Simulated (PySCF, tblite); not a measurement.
# C₅H₁₀BrClGe: geometry, infrared bands and NMR shifts

Aim: predict the infrared bands and NMR shifts of C₅H₁₀BrClGe (`Cl[CH2][Ge@@H]1[CH2]C[C@H](Br)[CH2]1`).

Programs: tblite 0.8.0 and PySCF 2.14.0, with density-fitted response routines of our own. Each step states its level of theory. These are calculated values for one molecule in the gas phase, unless marked as measured. Atoms count from 0, in the outputs and in this text.

**1. Starting geometry**

18 atoms, charge 0, multiplicity 1; geometry from: force field or distance geometry start.

Bonds of the start (Å): Cl0–C1 1.77, C1–Ge2 1.94, Ge2–C3 1.94, C3–C4 1.53, C4–C5 1.53, C5–Br6 1.94, C5–C7 1.54, C7–Ge2 1.93, C1–H8 1.12, C1–H9 1.10, Ge2–H10 1.54, C3–H11 1.10, C3–H12 1.11, C4–H13 1.12, C4–H14 1.11, C5–H15 1.11, C7–H16 1.11, C7–H17 1.10.

**2. Geometry optimisation with GFN2-xTB**

The job: settings as JSON, then the geometry in Å.

```
{"job": {"kind": "relax", "xc": "GFN2-xTB", "basis": "xTB"}, "charge": 0, "multiplicity": 1}
Cl     1.875200     2.122400    -0.611300
C      2.469000     0.521100    -0.164500
Ge     0.990800    -0.699700     0.150500
C     -0.284000    -0.644500    -1.316000
C     -1.453500     0.185700    -0.786300
C     -1.640400    -0.058800     0.711200
Br    -2.883100     1.224000     1.467200
C     -0.272100     0.032100     1.418800
H      3.079400     0.595000     0.775400
H      3.105700     0.117600    -0.967300
H      1.417700    -2.142300     0.493900
H      0.164800    -0.203000    -2.213600
H     -0.625900    -1.686100    -1.515000
H     -1.225500     1.262700    -0.970000
H     -2.385200    -0.063300    -1.342500
H     -2.057600    -1.076700     0.873500
H     -0.273400    -0.558300     2.358900
H     -0.010600     1.078500     1.625300
```

Command:

```bash
$ OMP_NUM_THREADS=1 python probes_run.py task.json out
```

The driver reads the jobs from task.json and runs them one after another.

**Question.** This job is followed by: GFN2-xTB harmonic vibrations, gas phase; GIAO PBE0/pcSseg-1 NMR shielding, non-relativistic, gas phase. What will the session give for the following? strongest single infrared mode (GFN2-xTB); zero-point energy (GFN2-xTB); ¹³C shifts against TMS (PBE0/pcSseg-1); ¹H shifts against TMS (PBE0/pcSseg-1); ³⁵Cl shifts against HCl (PBE0/pcSseg-1); ⁷³Ge shifts against GeMe4 (PBE0/pcSseg-1); ⁷⁹Br shifts against HBr (PBE0/pcSseg-1).

**Answer**, as computed:

```
                                 quantity                                                           value
strongest single infrared mode (GFN2-xTB)                                           1872 cm⁻¹, 485 km/mol
             zero-point energy (GFN2-xTB)                                                   84.0 kcal/mol
   ¹³C shifts against TMS (PBE0/pcSseg-1)                                66.3, 44.4, 34.0, 25.0, 14.6 ppm
    ¹H shifts against TMS (PBE0/pcSseg-1)  4.90, 3.71, 3.28, 3.21, 2.50, 2.05, 1.94, 1.75, 1.55, 0.91 ppm
  ³⁵Cl shifts against HCl (PBE0/pcSseg-1)                                                          15 ppm
⁷³Ge shifts against GeMe4 (PBE0/pcSseg-1)                                                         -41 ppm
  ⁷⁹Br shifts against HBr (PBE0/pcSseg-1)                                                         530 ppm
```

Relaxing lowered the energy by 0.274 eV in 44 steps; the close pair that moved most is Ge2–C7, from 1.934 to 1.994 Å. All 48 modes are real, so the xTB geometry is a minimum. The strongest single mode, at 1872 cm⁻¹, moves mainly H10. Unscaled tight-binding wavenumbers are off by several per cent, some by more. Its intensities can rank the bands wrongly. C5 stands next to heavy halogen, whose spin-orbit shielding this run leaves out, so the computed shift lies too far downfield, most of all for carbon beside Br or I. At PBE0/pcSseg-1: The largest span, 1430 ppm, is at Br6, where the paramagnetic term is -1029 ppm. Spin-orbit coupling is left out, which matters for shieldings and couplings at and beside the heavy atoms.

Wall-clock with 18 atoms in the input: PBE0/pcSseg-1 NMR shielding in PySCF, 76 s, on one thread of Arm Neoverse V1. The hosts were shared with other jobs.
